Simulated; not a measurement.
**Cu on a two-dimensional sheet of PtSe₂ of the 1T type: a probe moved over the surface at fixed height**

Aim: map the energy of Cu on a two-dimensional sheet of PtSe₂ of the 1T type (3 atoms of substrate and one adsorbate in a 1 × 1 cell) over two coordinates, and find its wells, ridges and stiffness.

Computed with an electronic-structure code (DFT PBE+D3(BJ), scalar-relativistic, plane waves, PAW, unless a step's input says otherwise).

5 further runs of the same task are left out: 5 set aside as unsound or not needed.

## (1) The starting structure

It takes space group P-3m1 (No. 164, trigonal). Conventional cell: a = 3.706 Å, b = 3.706 Å, c = 32.000 Å, α = 90.00°, β = 90.00°, γ = 120.00°. Pt (site symmetry -3m) has 6 Se at 2.52 Å as nearest neighbours. Se (site symmetry 3m) is surrounded by 3 Pt at 2.52 Å.

Structure file:

```xyz
3
Lattice="3.7063 0.0000 0.0000 -1.8531 3.2097 0.0000 0.0000 0.0000 32.0000" Properties=species:S:1:pos:R:3 pbc="T T T"
Pt    0.0000    0.0000   16.0000
Se    0.0000    2.1398   17.3250
Se    1.8531    1.0699   14.6750
```

This sheet was relaxed beforehand with the same method; its gap on the mesh is 1.36 eV.

## (2) The grid

Atoms count from 1 in the order of the input.

Cu is moved over the surface cell at a fixed height above a rigid substrate; the origin of the map has the adsorbate above Se2; the height is held at 2.80 Å.

First coordinate, position of Cu4 along the first surface vector, from above Se2: 6 values from 0.000 to 0.833, periodic. Second coordinate, position of Cu4 along the second surface vector, from above Se2: 6 values from 0.000 to 0.833, periodic.

Nothing else is relaxed. Points are written as (first, second).

The two vectors of the plane (Å): (3.706, 0.000, 0.000); (-1.853, 3.210, 0.000).

Below, 8 of the grid's runs; all are launched alike.

## (3) The run at (0/6, 0/6) of the map's two axes

The cell repeats along c, and a dipole correction in the vacuum removes the field between the copies.

Input file input.yaml:

```yaml
crystal:
  lattice:
    - [3.7062872862, 0.0, 0.0]
    - [-1.8531436431, 3.2097389436, 0.0]
    - [0.0, 0.0, 19.7499254144]
  atoms:
    - { symbol: Pt, position: [0.0, 0.0, 0.2696193831] }
    - { symbol: Se, position: [0.3333333333, 0.6666666667, 0.3367063558] }
    - { symbol: Se, position: [0.6666666667, 0.3333333333, 0.2025324104] }
    - { symbol: Cu, position: [0.3333333333, 0.6666666667, 0.4784790431], spin: 1.0 }
basis:
  ecutwfc: 420
kpoints:
  mp_grid: { grid: [9, 9, 1] }
hamiltonian:
  xc: pbe
  pseudopotentials: { kind: paw, paw: { folder: soft_1 } }
  dispersion: d3bj
scf:
  occupations: { method: gaussian, width: 0.05 }
output:
  forces: true
  eigenvalues: true
  populations: true
magnetization:
  spin_polarized: true
efield:
  axis: 3
  dipole_correction: true
  ramp_width: 0.04
```

Launch:

```
dft run input.yaml --threads 1 --pin off --max-ram 3072MiB --backend cpu --events-out ev --progress --plain --runs-dir out
```

Log (excerpt; [...] marks lines left out):

```text
Warning: RAYON_NUM_THREADS=1 ignored (pool sized by the plan → 1); use --threads N
[...]
Pseudopotentials: kind: paw
Pseudopotential: Pt, paw, valence charge 18, recommended cutoff 420 eV (normal), <dir>
Pseudopotential: Se, paw, valence charge 16, recommended cutoff 420 eV (normal), <dir>
Pseudopotential: Cu, paw, valence charge 19, recommended cutoff 420 eV (normal), <dir>
Functional definition: PBE
[...]
Crystal: 4 atoms, lattice volume = 234.949 Å³
Basis set: ecut = 420 eV, 4627 PW (Γ), exchange–correlation on 50×50×270 points (8 copies of the dense FFT grid, shifted against one another)
Bands: 42, of which v1, the nominal top of the filled ones, is band 35 counted from 1 (34 counted from 0)
Symmetry: 6 space group operations
k-points: 12 of 81 (time reversal used)
[...]
Starting moments: Σ|m| = 1 μB on 1 of 4 sites
[...]
SCF iter   1: F=—  HF=-30088.863852 eV  |F-HF|=—  |Δ(HF+E_count)|=         —  Δρ=4.24e-2 (↑4.24e-2 ↓2.01e-2)  dr2=5.57e0  dr2_m=1.09e0  M=0.274 μB ∫|m|=0.372 μB  β_m=0.30  ethr=3.10e-3  p=-0.000 e·Å  D=-1.38e-6 V/Å  ΔV_dip=0.00 eV  dr2_dipole=1.84e-1  V_vac-E_F(+/−)=4.37/4.37 eV  [...]
spin=Collinear: LDOS preconditioning applied to the charge; magnetization (m = ρ↑ − ρ↓) channel mixes plain (no charge-response kernel on spin).
[...]
spin=Collinear: Resta preconditioning applied to the charge; magnetization (m = ρ↑ − ρ↓) channel mixes plain (no charge-response kernel on spin).
[...]
WARN: the starting moments were not kept: the SCF closed with an absolute magnetisation of 2.3e-5 μB, where they sum to 1 μB in size (1 site). That is at most 0.1 of that sum. Measured as dr2_m measures the in/out step, that magnetisation stands 6.6e-11 eV from none, at or under the [...]
this state was not tested for a lower state beside it, because the mixer in use, unlike msr1, does not test its closes by its own steps (another_mixer; see scf.mixing.algorithm and scf.lower_state_search)
SCF converged after 19 iterations
Magnetization: -0.0000 μB (34.5000 up, 34.5000 down)
Absolute magnetization: 0.0000 μB (∫|ρ↑−ρ↓|, with the PAW one-centre terms)
Spin contamination: 0.0000 ħ² per cell (⟨S²⟩ above its minimum at these occupations)
Per-site moments (μB) at R_I (Å): [(-2.333190423966612e-6, 1.03818811987662), (7.93295723239078e-7, 1.03818811987662), (-1.8781404737544406e-6, 1.03818811987662), (-7.218635548300447e-7, 1.1549999999892966)]
Free energy (F): -30088.187768 eV
[...]
E sigma→0 (E₀):  -30088.186746 eV
Entropy (-TS):   -0.002044 eV (-0.511 meV/atom)
Fermi energy:    0.890123 eV
Dipole field:    D = 0.005067 V/Å  (p = 0.006579 e·Å, saw-weighted, corrected)
Work function:   Φ+ = 4.7390 eV   Φ− = 4.8391 eV
Levels:          The Fermi level and band energies are counted from a zero that moves with the ramp; work functions are not
[...]
--- Forces (eV/Å), atoms counted from 1 ---
  atom   1  Pt     0.00000000    -0.00000000     0.25672361
  atom   2  Se     0.00000000    -0.00000000     0.31754185
  atom   3  Se    -0.00000000     0.00000000    -0.16141489
  atom   4  Cu    -0.00000000     0.00000000    -0.41286486
[...]
--- Band table (eV; the first three rows and the last of 24) ---
[...]
--- Löwdin populations: 4 sites ---
  site symbol       q [e]    m [muB]
     0     Pt     17.4545    -0.0000
     1     Se     16.2278     0.0000
     2     Se     16.1839    -0.0000
     3     Cu     18.8845    -0.0000
  spilling = 0.003614 (of n_electrons = 69.000000)
```

Run time: 40 s. Hardware: 1 thread of Arm Neoverse V2, shared host; peak memory 0.52 GiB.

Read from this run: work function 4.74 eV (top face), 4.84 eV (bottom face); dipole along +c 0.007 e·Å per cell.

## (4) Grid point (0/6, 2/6) of the map's two axes

input.yaml: that of step 3 with these lines changed.

```diff
@@ -9,3 +9,3 @@
     - { symbol: Se, position: [0.6666666667, 0.3333333333, 0.2025324104] }
-    - { symbol: Cu, position: [0.3333333333, 0.6666666667, 0.4784790431], spin: 1.0 }
+    - { symbol: Cu, position: [0.3333333333, 1.0, 0.4784790431], spin: 1.0 }
 basis:
```

Launch:

```
dft run input.yaml --threads 1 --pin off --max-ram 3072MiB --backend cpu --events-out ev --progress --plain --runs-dir out
```

Log (excerpt; [...] marks lines left out):

```text
Warning: RAYON_NUM_THREADS=1 ignored (pool sized by the plan → 1); use --threads N
[...]
Pseudopotentials: kind: paw
Pseudopotential: Pt, paw, valence charge 18, recommended cutoff 420 eV (normal), <dir>
Pseudopotential: Se, paw, valence charge 16, recommended cutoff 420 eV (normal), <dir>
Pseudopotential: Cu, paw, valence charge 19, recommended cutoff 420 eV (normal), <dir>
Functional definition: PBE
[...]
Crystal: 4 atoms, lattice volume = 234.949 Å³
Basis set: ecut = 420 eV, 4627 PW (Γ), exchange–correlation on 50×50×270 points (8 copies of the dense FFT grid, shifted against one another)
Bands: 42, of which v1, the nominal top of the filled ones, is band 35 counted from 1 (34 counted from 0)
Symmetry: 1 space group operations
k-points: 41 of 81 (time reversal used)
[...]
Starting moments: Σ|m| = 1 μB on 1 of 4 sites
[...]
WARN: the starting moments were not kept: the SCF closed with an absolute magnetisation of 1.9e-5 μB, where they sum to 1 μB in size (1 site). That is at most 0.1 of that sum. Measured as dr2_m measures the in/out step, that magnetisation stands 1.1e-10 eV from none, at or under the [...]
Per-site moments (μB) at R_I (Å): [(1.1655187301587144e-6, 1.038188119799966), (-2.5030459617480772e-6, 1.038188119799966), (1.7277629040299637e-6, 1.038188119799966), (2.048062652449806e-6, 1.2624309646174896)]
Free energy (F): -30088.118108 eV
[...]
E sigma→0 (E₀):  -30088.117224 eV
Entropy (-TS):   -0.001769 eV (-0.442 meV/atom)
Fermi energy:    0.796304 eV
Dipole field:    D = 0.009364 V/Å  (p = 0.012158 e·Å, saw-weighted, corrected)
Work function:   Φ+ = 4.7766 eV   Φ− = 4.9615 eV
Levels:          The Fermi level and band energies are counted from a zero that moves with the ramp; work functions are not
[...]
--- Forces (eV/Å), atoms counted from 1 ---
  atom   1  Pt    -0.03315375    -0.03601741     0.13814167
  atom   2  Se    -0.02128795     0.11468903     0.27402108
  atom   3  Se     0.00689025    -0.01076026    -0.11219038
  atom   4  Cu     0.04754999    -0.06790866    -0.29998661
[...]
--- Band table (eV; the first three rows and the last of 82) ---
[...]
--- Löwdin populations: 4 sites ---
  site symbol       q [e]    m [muB]
     0     Pt     17.4517     0.0000
     1     Se     16.2302    -0.0000
     2     Se     16.1832     0.0000
     3     Cu     18.8960     0.0000
  spilling = 0.003463 (of n_electrons = 69.000000)
```

It took 2.2 min on 1 thread of Arm Neoverse V2, shared host; peak memory 0.8 GiB.

This gives work function 4.78 eV (top face), 4.96 eV (bottom face); dipole along +c 0.012 e·Å per cell.

## (5) The run at (2/6, 4/6) of the map's two axes

input.yaml: that of step 4 with these lines changed.

```diff
@@ -9,3 +9,3 @@
     - { symbol: Se, position: [0.6666666667, 0.3333333333, 0.2025324104] }
-    - { symbol: Cu, position: [0.3333333333, 1.0, 0.4784790431], spin: 1.0 }
+    - { symbol: Cu, position: [0.6666666667, 1.3333333333, 0.4784790431], spin: 1.0 }
 basis:
```

Launch:

```
dft run input.yaml --threads 1 --pin off --max-ram 3072MiB --backend cpu --events-out ev --progress --plain --runs-dir out
```

Log (excerpt; [...] marks lines left out):

```text
[...]
WARN: the starting moments were not kept: the SCF closed with an absolute magnetisation of 1.3e-5 μB, where they sum to 1 μB in size (1 site). That is at most 0.1 of that sum. Measured as dr2_m measures the in/out step, that magnetisation stands 1.0e-11 eV from none, at or under the [...]
this state was not tested for a lower state beside it, because the mixer in use, unlike msr1, does not test its closes by its own steps (another_mixer; see scf.mixing.algorithm and scf.lower_state_search)
SCF converged after 18 iterations
Magnetization: 0.0000 μB (34.5000 up, 34.5000 down)
Absolute magnetization: 0.0000 μB (∫|ρ↑−ρ↓|, with the PAW one-centre terms)
Spin contamination: 0.0000 ħ² per cell (⟨S²⟩ above its minimum at these occupations)
Per-site moments (μB) at R_I (Å): [(1.9505552216706897e-6, 1.03818811987662), (-2.331396986477563e-6, 1.0381881198766203), (1.9637887981775537e-6, 1.03818811987662), (9.255262908947728e-7, 1.453666337739534)]
Free energy (F): -30088.072160 eV
[...]
E sigma→0 (E₀):  -30088.071138 eV
Entropy (-TS):   -0.002044 eV (-0.511 meV/atom)
Fermi energy:    0.723452 eV
Dipole field:    D = 0.012791 V/Å  (p = 0.016608 e·Å, saw-weighted, corrected)
Work function:   Φ+ = 4.8056 eV   Φ− = 5.0582 eV
Levels:          The Fermi level and band energies are counted from a zero that moves with the ramp; work functions are not
[...]
--- Forces (eV/Å), atoms counted from 1 ---
  atom   1  Pt     0.00000000    -0.00000000     0.06999403
  atom   2  Se     0.00000000    -0.00000000     0.31210719
  atom   3  Se    -0.00000000     0.00000000    -0.08878319
  atom   4  Cu    -0.00000000    -0.00000000    -0.29333074
[...]
--- Band table (eV; the first three rows and the last of 24) ---
[...]
--- Löwdin populations: 4 sites ---
  site symbol       q [e]    m [muB]
     0     Pt     17.4499     0.0000
     1     Se     16.2306    -0.0000
     2     Se     16.1821     0.0000
     3     Cu     18.9047     0.0000
  spilling = 0.003372 (of n_electrons = 69.000000)
```

Run time: 42 s. Hardware: 1 thread of Arm Neoverse V2, shared host; peak memory 0.52 GiB.

From the log: work function 4.81 eV (top face), 5.06 eV (bottom face); dipole along +c 0.017 e·Å per cell.

## (6) Grid point (4/6, 2/6) of the map's two axes

input.yaml: that of step 5 with these lines changed.

```diff
@@ -9,3 +9,3 @@
     - { symbol: Se, position: [0.6666666667, 0.3333333333, 0.2025324104] }
-    - { symbol: Cu, position: [0.6666666667, 1.3333333333, 0.4784790431], spin: 1.0 }
+    - { symbol: Cu, position: [1.0, 1.0, 0.4784790431], spin: 1.0 }
 basis:
```

Launch:

```
dft run input.yaml --threads 1 --pin off --max-ram 3072MiB --backend cpu --events-out ev --progress --plain --runs-dir out
```

Log (excerpt; [...] marks lines left out):

```text
Warning: RAYON_NUM_THREADS=1 ignored (pool sized by the plan → 1); use --threads N
[...]
Pseudopotentials: kind: paw
Pseudopotential: Pt, paw, valence charge 18, recommended cutoff 420 eV (normal), <dir>
Pseudopotential: Se, paw, valence charge 16, recommended cutoff 420 eV (normal), <dir>
Pseudopotential: Cu, paw, valence charge 19, recommended cutoff 420 eV (normal), <dir>
Functional definition: PBE
[...]
Crystal: 4 atoms, lattice volume = 234.949 Å³
Basis set: ecut = 420 eV, 4627 PW (Γ), exchange–correlation on 50×50×270 points (8 copies of the dense FFT grid, shifted against one another)
Bands: 42, of which v1, the nominal top of the filled ones, is band 35 counted from 1 (34 counted from 0)
Symmetry: 6 space group operations
k-points: 12 of 81 (time reversal used)
[...]
Starting moments: Σ|m| = 1 μB on 1 of 4 sites
[...]
WARN: the starting moments were not kept: the SCF closed with an absolute magnetisation of 5.0e-5 μB, where they sum to 1 μB in size (1 site). That is at most 0.1 of that sum. Measured as dr2_m measures the in/out step, that magnetisation stands 9.2e-10 eV from none, at or under the [...]
Per-site moments (μB) at R_I (Å): [(2.8512414712247438e-6, 1.03818811987662), (-1.6172823401321114e-6, 1.03818811987662), (2.5433207037125623e-6, 1.03818811987662), (2.139470598013634e-6, 1.453666337739534)]
Free energy (F): -30088.058257 eV
[...]
E sigma→0 (E₀):  -30088.057235 eV
Entropy (-TS):   -0.002044 eV (-0.511 meV/atom)
Fermi energy:    0.742000 eV
Dipole field:    D = 0.012243 V/Å  (p = 0.015897 e·Å, saw-weighted, corrected)
Work function:   Φ+ = 4.7978 eV   Φ− = 5.0396 eV
Levels:          The Fermi level and band energies are counted from a zero that moves with the ramp; work functions are not
[...]
--- Forces (eV/Å), atoms counted from 1 ---
  atom   1  Pt     0.00000000    -0.00000000     0.08808674
  atom   2  Se     0.00000000    -0.00000000     0.27811842
  atom   3  Se    -0.00000000     0.00000000    -0.08381715
  atom   4  Cu    -0.00000000    -0.00000000    -0.28240791
[...]
--- Band table (eV; the first three rows and the last of 24) ---
[...]
--- Löwdin populations: 4 sites ---
  site symbol       q [e]    m [muB]
     0     Pt     17.4503     0.0000
     1     Se     16.2351    -0.0000
     2     Se     16.1835     0.0000
     3     Cu     18.8953     0.0000
  spilling = 0.003415 (of n_electrons = 69.000000)
```

Wall time 37 s (1 thread of Arm Neoverse V2, shared host); peak memory 0.52 GiB.

From the log: work function 4.80 eV (top face), 5.04 eV (bottom face); dipole along +c 0.016 e·Å per cell.

## (7) Grid point (0/6, 1/6) of the map's two axes

input.yaml: that of step 6 with these lines changed.

```diff
@@ -9,3 +9,3 @@
     - { symbol: Se, position: [0.6666666667, 0.3333333333, 0.2025324104] }
-    - { symbol: Cu, position: [1.0, 1.0, 0.4784790431], spin: 1.0 }
+    - { symbol: Cu, position: [0.3333333333, 0.8333333333, 0.4784790431], spin: 1.0 }
 basis:
```

Launch:

```
dft run input.yaml --threads 1 --pin off --max-ram 3072MiB --backend cpu --events-out ev --progress --plain --runs-dir out
```

Log (excerpt; [...] marks lines left out):

```text
Warning: RAYON_NUM_THREADS=1 ignored (pool sized by the plan → 1); use --threads N
[...]
Pseudopotentials: kind: paw
Pseudopotential: Pt, paw, valence charge 18, recommended cutoff 420 eV (normal), <dir>
Pseudopotential: Se, paw, valence charge 16, recommended cutoff 420 eV (normal), <dir>
Pseudopotential: Cu, paw, valence charge 19, recommended cutoff 420 eV (normal), <dir>
Functional definition: PBE
[...]
Crystal: 4 atoms, lattice volume = 234.949 Å³
Basis set: ecut = 420 eV, 4627 PW (Γ), exchange–correlation on 50×50×270 points (8 copies of the dense FFT grid, shifted against one another)
Bands: 42, of which v1, the nominal top of the filled ones, is band 35 counted from 1 (34 counted from 0)
Symmetry: 1 space group operations
k-points: 41 of 81 (time reversal used)
[...]
Starting moments: Σ|m| = 1 μB on 1 of 4 sites
[...]
WARN: the starting moments were not kept: the SCF closed with an absolute magnetisation of 1.5e-5 μB, where they sum to 1 μB in size (1 site). That is at most 0.1 of that sum. Measured as dr2_m measures the in/out step, that magnetisation stands 2.4e-11 eV from none, at or under the [...]
Per-site moments (μB) at R_I (Å): [(-1.3987439789472345e-6, 1.038188119799966), (-5.475201214783072e-7, 1.038188119799966), (-1.6751954017746778e-7, 1.038188119799966), (-1.2694209690824333e-6, 1.1827729008769021)]
Free energy (F): -30088.163310 eV
[...]
E sigma→0 (E₀):  -30088.162292 eV
Entropy (-TS):   -0.002036 eV (-0.509 meV/atom)
Fermi energy:    0.861605 eV
Dipole field:    D = 0.006292 V/Å  (p = 0.008170 e·Å, saw-weighted, corrected)
Work function:   Φ+ = 4.7510 eV   Φ− = 4.8753 eV
Levels:          The Fermi level and band energies are counted from a zero that moves with the ramp; work functions are not
[...]
--- Forces (eV/Å), atoms counted from 1 ---
  atom   1  Pt    -0.00697783    -0.01935702     0.21709204
  atom   2  Se    -0.03467109     0.08805843     0.21959736
  atom   3  Se     0.00769020    -0.01417467    -0.14584525
  atom   4  Cu     0.03395808    -0.05452501    -0.29086982
[...]
--- Band table (eV; the first three rows and the last of 82) ---
[...]
--- Löwdin populations: 4 sites ---
  site symbol       q [e]    m [muB]
     0     Pt     17.4536    -0.0000
     1     Se     16.2283    -0.0000
     2     Se     16.1837    -0.0000
     3     Cu     18.8885    -0.0000
  spilling = 0.003564 (of n_electrons = 69.000000)
```

Wall time 2.1 min (1 thread of Arm Neoverse V2, shared host); peak memory 0.8 GiB.

This gives work function 4.75 eV (top face), 4.88 eV (bottom face); dipole along +c 0.008 e·Å per cell.

## (8) Point (0/6, 3/6) of the map's two axes

input.yaml: that of step 7 with these lines changed.

```diff
@@ -9,3 +9,3 @@
     - { symbol: Se, position: [0.6666666667, 0.3333333333, 0.2025324104] }
-    - { symbol: Cu, position: [0.3333333333, 0.8333333333, 0.4784790431], spin: 1.0 }
+    - { symbol: Cu, position: [0.3333333333, 1.1666666667, 0.4784790431], spin: 1.0 }
 basis:
```

Launch:

```
dft run input.yaml --threads 1 --pin off --max-ram 3072MiB --backend cpu --events-out ev --progress --plain --runs-dir out
```

Log (excerpt; [...] marks lines left out):

```text
[...]
WARN: the starting moments were not kept: the SCF closed with an absolute magnetisation of 1.9e-5 μB, where they sum to 1 μB in size (1 site). That is at most 0.1 of that sum. Measured as dr2_m measures the in/out step, that magnetisation stands 2.2e-11 eV from none, at or under the [...]
this state was not tested for a lower state beside it, because the mixer in use, unlike msr1, does not test its closes by its own steps (another_mixer; see scf.mixing.algorithm and scf.lower_state_search)
SCF converged after 17 iterations
Magnetization: 0.0000 μB (34.5000 up, 34.5000 down)
Absolute magnetization: 0.0000 μB (∫|ρ↑−ρ↓|, with the PAW one-centre terms)
Spin contamination: 0.0000 ħ² per cell (⟨S²⟩ above its minimum at these occupations)
Per-site moments (μB) at R_I (Å): [(2.271218319554054e-6, 1.0381881198586627), (-2.316873924523485e-6, 1.0381881198586629), (2.309682188774074e-6, 1.0381881198586627), (2.5796875173704706e-6, 1.3850507630062245)]
Free energy (F): -30088.085333 eV
[...]
E sigma→0 (E₀):  -30088.084579 eV
Entropy (-TS):   -0.001508 eV (-0.377 meV/atom)
Fermi energy:    0.760135 eV
Dipole field:    D = 0.011378 V/Å  (p = 0.014773 e·Å, saw-weighted, corrected)
Work function:   Φ+ = 4.7876 eV   Φ− = 5.0124 eV
Levels:          The Fermi level and band energies are counted from a zero that moves with the ramp; work functions are not
[...]
--- Forces (eV/Å), atoms counted from 1 ---
  atom   1  Pt    -0.05283870    -0.03050644     0.09692538
  atom   2  Se     0.04289623     0.02476615     0.31168032
  atom   3  Se     0.00121532     0.00070167    -0.09458208
  atom   4  Cu     0.00872696     0.00503852    -0.31403731
[...]
--- Band table (eV; the first three rows and the last of 50) ---
[...]
--- Löwdin populations: 4 sites ---
  site symbol       q [e]    m [muB]
     0     Pt     17.4507     0.0000
     1     Se     16.2318    -0.0000
     2     Se     16.1829     0.0000
     3     Cu     18.8991     0.0000
  spilling = 0.003413 (of n_electrons = 69.000000)
```

It took 74 s on 1 thread of Arm Neoverse V2, shared host; peak memory 0.65 GiB.

Read from this run: work function 4.79 eV (top face), 5.01 eV (bottom face); dipole along +c 0.015 e·Å per cell.

(Continued in part 2 of 2.)
